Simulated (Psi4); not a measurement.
# AlNH3OF (SMILES [NH2][Al]([OH])[F]): a chain of runs

We compute a series of 18 runs (PBE-D3(BJ)/def2-SVP, UPBE-D3(BJ)/def2-SVP) of AlFH3NO and its partners. 

The results are computed with Psi4 1.11.

### Step 1. The molecule

AlNH3OF: 7 atoms, total charge 0, spin state singlet. As SMILES, `[NH2][Al]([OH])[F]`. Geometry: relaxed at PBE0-D4/def2-TZVP. This is one conformer, not always the lowest.

Bond lengths: N1–Al2 1.755 Å, Al2–O3 1.685 Å, Al2–F4 1.644 Å, N1–H5 1.006 Å, N1–H6 1.006 Å, O3–H7 0.954 Å. Angles: N1–Al2–O3 124.9°, N1–Al2–F4 118.1°, O3–Al2–F4 117.0°, Al2–N1–H5 123.7°, Al2–N1–H6 125.7°, Al2–O3–H7 124.9°, H5–N1–H6 110.6°.

### Step 2. The energy at PBE-D3(BJ)/def2-SVP (density fitting) (run 1)

alfh3no.py reads:

```python
import psi4

psi4.set_memory(1600000000)
psi4.set_num_threads(1)
psi4.core.set_output_file('output.dat', False)

m = psi4.geometry("""
0 1
N
Al 1 1.755022
O 2 1.685314 1 124.92847
F 2 1.644151 3 116.99674 1 -179.99075
H 1 1.006467 2 123.70293 4 -0.02469
H 1 1.005602 5 110.5708 2 179.98801
H 3 0.954141 2 124.9467 4 179.92136
symmetry c1
""")

psi4.set_options(dict(basis='def2-SVP'))

e_tot, wfn = psi4.energy('pbe-d3(bj)', return_wfn=True)
print(f'pbe-d3(bj) energy: {e_tot:.10f} Eh')
```

Launch:

```sh
$ python alfh3no.py
```

output.dat, cut to the lines that bear on the results:

```text
[...]
  Running in c1 symmetry.
[...]
  Nuclear repulsion =  160.681148246364216
[...]
  Multiplicity = 1
[...]
  Nalpha       = 20
  Nbeta        = 20
[...]
    Number of basis functions: 75
[...]
   @DF-RKS iter   1:  -472.96345489246499   -1.08613e-01   1.65407e-02 ADIIS/DIIS
[...]
   @DF-RKS iter   9:  -473.57898702186799   -7.88837e-08   7.66534e-07 DIIS
[...]
    Orbital Energies [Eh]
    ---------------------
    Doubly Occupied:
       1A    -55.373254     2A    -24.204333     3A    -18.736257
       4A    -13.968220     5A     -3.930133     6A     -2.539246
       7A     -2.534729     8A     -2.533085     9A     -0.997922
      10A     -0.867327    11A     -0.741061    12A     -0.448267
      13A     -0.430475    14A     -0.382574    15A     -0.348660
      16A     -0.323754    17A     -0.313143    18A     -0.276426
      19A     -0.265794    20A     -0.215806
[...]
  @DF-RKS Final Energy:  -473.57898702186799
   => Energetics <=
    Nuclear Repulsion Energy =            160.6811482463642164
    One-Electron Energy =                -977.2560128178507739
    Two-Electron Energy =                 388.5155102323246297
    DFT Exchange-Correlation Energy =     -45.5162403679721521
    Empirical Dispersion Energy =          -0.0033923147338276
    VV10 Nonlocal Energy =                  0.0000000000000000
    Total Energy =                       -473.5789870218679880
[...]
 Multipole Moments:
 ------------------------------------------------------------------------------------
     Multipole            Electronic (a.u.)      Nuclear  (a.u.)        Total (a.u.)
 ------------------------------------------------------------------------------------
 L = 1.  Multiply by 2.5417464519 to convert [e a0] to [Debye]
 Dipole X            :          0.0005917           -0.0015746           -0.0009828
 Dipole Y            :          2.7276084           -3.5287688           -0.8011604
 Dipole Z            :          3.4054579           -4.5059708           -1.1005129
 Magnitude           :                                                    1.3612449
[...]
```

The script printed:

```text
pbe-d3(bj) energy: -473.5789870219 Eh
```

It took 12 s on 1 thread of AMD EPYC 7R43 (Zen 3), shared host; peak memory 0.46 GiB.

### Step 3. The distorted shape: the energy at PBE-D3(BJ)/def2-SVP (density fitting) (run 2)

alfh3no.py reads:

```python
import psi4

psi4.set_memory('1600 MB')
psi4.set_num_threads(1)
psi4.set_output_file('alfh3no.out', False)

mol = psi4.geometry("""
0 1
N
Al 1 1.4918
O 2 1.685314 1 124.92848
F 2 1.644151 1 118.07478 3 179.99064
H 1 1.006467 2 123.70293 4 -0.0247
H 1 1.005602 5 110.5708 2 179.98799
H 3 0.954141 2 124.9467 1 -0.08791
symmetry c1
""")

psi4.set_options({
    'reference': 'rks',
})

result, w = psi4.energy("pbe-d3bj/def2-SVP", return_wfn=True)
print(f'pbe-d3bj/def2-SVP energy: {result:.10f} Eh')
```

Launch:

```sh
$ python alfh3no.py
```

alfh3no.out, cut to the lines that bear on the results:

```text
[...]
  Running in c1 symmetry.
[...]
  Nuclear repulsion =  168.353458772556962
[...]
  Multiplicity = 1
[...]
  Nalpha       = 20
  Nbeta        = 20
[...]
    Number of basis functions: 75
[...]
   @DF-RKS iter   1:  -472.83190016319662    1.77158e-01   1.75183e-02 DIIS/ADIIS
[...]
   @DF-RKS iter   9:  -473.52019462088754   -4.70994e-08   5.30144e-07 DIIS
[...]
    Orbital Energies [Eh]
    ---------------------
    Doubly Occupied:
       1A    -55.326762     2A    -24.191299     3A    -18.723138
       4A    -13.961272     5A     -3.901534     6A     -2.508129
       7A     -2.507527     8A     -2.504353     9A     -0.985916
      10A     -0.855837    11A     -0.768928    12A     -0.457060
      13A     -0.439845    14A     -0.393938    15A     -0.341491
      16A     -0.314204    17A     -0.302811    18A     -0.264424
      19A     -0.262186    20A     -0.239482
[...]
  @DF-RKS Final Energy:  -473.52019462088754
   => Energetics <=
    Nuclear Repulsion Energy =            168.3534587725569622
    One-Electron Energy =                -992.7579292113653082
    Two-Electron Energy =                 396.5319346006962746
    DFT Exchange-Correlation Energy =     -45.6441275352714442
    Empirical Dispersion Energy =          -0.0035312475039905
    VV10 Nonlocal Energy =                  0.0000000000000000
    Total Energy =                       -473.5201946208875370
[...]
 Multipole Moments:
 ------------------------------------------------------------------------------------
     Multipole            Electronic (a.u.)      Nuclear  (a.u.)        Total (a.u.)
 ------------------------------------------------------------------------------------
 L = 1.  Multiply by 2.5417464519 to convert [e a0] to [Debye]
 Dipole X            :          0.0005768           -0.0015757           -0.0009989
 Dipole Y            :          2.7495075           -3.5287689           -0.7792614
 Dipole Z            :          2.6828715           -4.0635681           -1.3806966
 Magnitude           :                                                    1.5854250
[...]
```

The script printed:

```text
pbe-d3bj/def2-SVP energy: -473.5201946209 Eh
```

It took 13 s on 1 thread of AMD EPYC 7R43 (Zen 3), shared host; peak memory 0.48 GiB.

Runs 3 to 12 aren't shown in full; the table further down has their settings and results.

### Step 4. The distorted shape: a single-point energy at PBE-D3(BJ)/def2-SVP (density fitting) (run 13)

job.dat reads:

```
memory 1600 MB

molecule {
  0 1
  N     -1.093588     2.794918    -1.349901
  Al    -0.133300    -0.630000     0.151800
  O      1.368400    -1.004200     0.819000
  F     -1.265600    -1.822100     0.146500
  H     -1.996988     2.998318    -1.744201
  H     -0.494188     3.600418    -1.405801
  H      2.105200    -0.401000     0.879500
  symmetry c1
}

set {
  basis def2-SVP
  reference rks
  d_convergence 1e-06
  maxiter 100
  soscf true
  soscf_start_convergence 0.001
}

result, w = energy('pbe-d3bj', return_wfn=True)
```

Launch:

```sh
$ psi4 job.dat job.out -n 1
```

job.out:

```text
Psi4 1.11 release

   => Loading Basis Set <=

    Name: DEF2-SVP
    Role: ORBITAL
    Keyword: BASIS

   => PBE-D3(BJ): Empirical Dispersion <=

        s6 =       1.000000
        s8 =       0.787500
        a1 =       0.428900
        a2 =       4.440700

         ---------------------------------------------------------
                                   SCF
                              RKS Reference
                        1 Threads,   1525 MiB Core
         ---------------------------------------------------------

  ==> Geometry <==

    Molecular point group: c1
    Full point group: C1

    Geometry (in Angstrom), charge = 0, multiplicity = 1:

       Center              X                  Y                   Z               Mass
    ------------   -----------------  -----------------  -----------------  -----------------
         N           -0.821995781860     3.077112674218    -1.334557808812    14.003074004430
         AL           0.138292218140    -0.347805325782     0.167143191188    26.981538530000
         O            1.639992218140    -0.722005325782     0.834343191188    15.994914619570
         F           -0.994007781860    -1.539905325782     0.161843191188    18.998403162730
         H           -1.725395781860     3.280512674218    -1.728857808812     1.007825032230
         H           -0.222595781860     3.882612674218    -1.390457808812     1.007825032230
         H            2.376792218140    -0.118805325782     0.894843191188     1.007825032230

  Running in c1 symmetry.

  Rotational constants: A =      0.21894  B =      0.06437  C =      0.04974 [cm^-1]
  Rotational constants: A =   6563.60571  B =   1929.63135  C =   1491.22642 [MHz]
  Nuclear repulsion =  132.506366021608130

  Charge       = 0
  Multiplicity = 1
  Electrons    = 40
  Nalpha       = 20
  Nbeta        = 20

  ==> Algorithm <==

  SCF Algorithm Type is DF.
  DIIS enabled.
  MOM disabled.
  Fractional occupation disabled.
  Guess Type is SAD.
  Energy threshold   = 1.00e-06
  Density threshold  = 1.00e-06
  Integral threshold = 1.00e-12

  ==> Primary Basis <==

  Basis Set: DEF2-SVP
    Blend: DEF2-SVP
    Number of shells: 35
    Number of basis functions: 75
    Number of Cartesian functions: 79
    Spherical Harmonics?: true
    Max angular momentum: 2

  ==> DFT Potential <==

   => LibXC <=

    Version 7.1.2

   => Composite Functional: PBE-D3BJ2B <=

    PBE GGA Exchange-Correlation Functional

    Deriv               =              1
    GGA                 =           TRUE
    Meta                =          FALSE

    Exchange Hybrid     =          FALSE
    MP2 Hybrid          =          FALSE

   => Exchange Functionals <=

    1.0000     XC_GGA_X_PBE

   => Correlation Functionals <=

    1.0000     XC_GGA_C_PBE

   => LibXC Density Thresholds  <==

    XC_GGA_C_PBE:  1.00E-12
    XC_GGA_X_PBE:  1.00E-15

   => Molecular Quadrature <=

    Radial Scheme          =       TREUTLER
    Pruning Scheme         =           NONE
    Nuclear Scheme         =       TREUTLER

    Blocking Scheme        =         OCTREE
    BS radius alpha        =              1
    Pruning alpha          =              1
    Radial Points          =             75
    Spherical Points       =            302
    Total Points           =         153752
    Total Blocks           =           1201
    Max Points             =            256
    Max Functions          =             72
    Weights Tolerance      =       1.00E-15

   => Loading Basis Set <=

    Name: (DEF2-SVP AUX)
    Role: JKFIT
    Keyword: DF_BASIS_SCF

  ==> Integral Setup <==

  DFHelper Memory: AOs need 0.017 GiB; user supplied 0.918 GiB.
  SCF_SUBTYPE=INCORE selected. In-core MEM_DF algorithm will be used.
  Using in-core AOs.

  ==> MemDFJK: Density-Fitted J/K Matrices <==

    J tasked:                   Yes
    K tasked:                    No
    wK tasked:                   No
    Memory [MiB]:               940
    Algorithm:                 Core
    Schwarz Cutoff:           1E-12
    Mask sparsity (%):      16.9956
    Fitting Condition:        1E-10

   => Auxiliary Basis Set <=

  Basis Set: (DEF2-SVP AUX)
    Blend: DEF2-UNIVERSAL-JKFIT
    Number of shells: 131
    Number of basis functions: 413
    Number of Cartesian functions: 494
    Spherical Harmonics?: true
    Max angular momentum: 4

  Cached 100.0% of DFT collocation blocks in 0.199 [GiB].

  Minimum eigenvalue in the overlap matrix is 2.7277846315E-02.
  Reciprocal condition number of the overlap matrix is 7.0606842689E-03.
    Using symmetric orthogonalization.

  ==> Pre-Iterations <==

  SCF Guess: Superposition of Atomic Densities via on-the-fly atomic UHF (no occupation information).

   -------------------------
    Irrep   Nso     Nmo
   -------------------------
     A         75      75
   -------------------------
    Total      75      75
   -------------------------

  ==> Iterations <==

                           Total Energy        Delta E     RMS |[F,P]|

   @DF-RKS iter SAD:  -472.52075314567583   -4.72521e+02   0.00000e+00
   @DF-RKS iter   1:  -472.49891230498957    2.18408e-02   1.75080e-02 DIIS/ADIIS
   @DF-RKS iter   2:  -464.03484377807666    8.46407e+00   3.44393e-02 DIIS/ADIIS
   @DF-RKS iter   3:  -472.80690026773294   -8.77206e+00   1.33509e-02 DIIS/ADIIS
   @DF-RKS iter   4:  -469.63679815690455    3.17010e+00   1.91678e-02 DIIS/ADIIS
   @DF-RKS iter   5:  -473.17970655690772   -3.54291e+00   5.39057e-03 DIIS/ADIIS
   @DF-RKS iter   6:  -472.89292614179936    2.86780e-01   7.09921e-03 DIIS/ADIIS
   @DF-RKS iter   7:  -472.94852272468967   -5.55966e-02   6.11768e-03 DIIS/ADIIS
   @DF-RKS iter   8:  -473.21258292557116   -2.64060e-01   5.08759e-03 DIIS/ADIIS
   @DF-RKS iter   9:  -473.20346416544629    9.11876e-03   5.19785e-03 DIIS/ADIIS
[... 81 lines of further cycles ...]
   @DF-RKS iter  91:  -473.21692011644063   -3.79459e-02   5.01818e-03 DIIS/ADIIS
   @DF-RKS iter  92:  -473.21741011053803   -4.89994e-04   4.96949e-03 DIIS/ADIIS
   @DF-RKS iter  93:  -473.21115134037569    6.25877e-03   5.06124e-03 DIIS/ADIIS
   @DF-RKS iter  94:  -473.18534724899979    2.58041e-02   5.43896e-03 DIIS/ADIIS
   @DF-RKS iter  95:  -473.23504782308828   -4.97006e-02   4.75528e-03 DIIS/ADIIS
   @DF-RKS iter  96:  -473.09416662897206    1.40881e-01   7.27567e-03 DIIS/ADIIS
   @DF-RKS iter  97:  -472.84185131305333    2.52315e-01   8.26515e-03 DIIS/ADIIS
   @DF-RKS iter  98:  -472.92960680517047   -8.77555e-02   6.61101e-03 DIIS/ADIIS
   @DF-RKS iter  99:  -473.16043473845428   -2.30828e-01   6.01459e-03 DIIS/ADIIS
   @DF-RKS iter 100:  -473.10694290290184    5.34918e-02   7.10584e-03 DIIS/ADIIS

PsiException: Could not converge SCF iterations in 100 iterations.

  Failed to converge.

psi4.driver.p4util.exceptions.SCFConvergenceError: Could not converge SCF iterations in 100 iterations.

Printing out the relevant lines from the Psithon --> Python processed input file:
    core.set_global_option("REFERENCE", "rks")
    core.set_global_option("D_CONVERGENCE", 1e-06)
    core.set_global_option("MAXITER", 100)
    core.set_global_option("SOSCF", "true")
    core.set_global_option("SOSCF_START_CONVERGENCE", 0.001)
--> result, w = energy('pbe-d3bj', return_wfn=True)

!-------------------------------------------------------!
!                                                       !
!  Could not converge SCF iterations in 100 iterations. !
!                                                       !
!-------------------------------------------------------!

    Psi4 run time: 0:00:48.95
```

Run time: 51 s. Hardware: 1 thread of AMD EPYC 7R43 (Zen 3), shared host; peak memory 0.44 GiB.

The iterations ended before the threshold was met.

Runs 14 to 17 aren't shown in full; the table further down has their settings and results.

(Continued in part 2 of 2.)
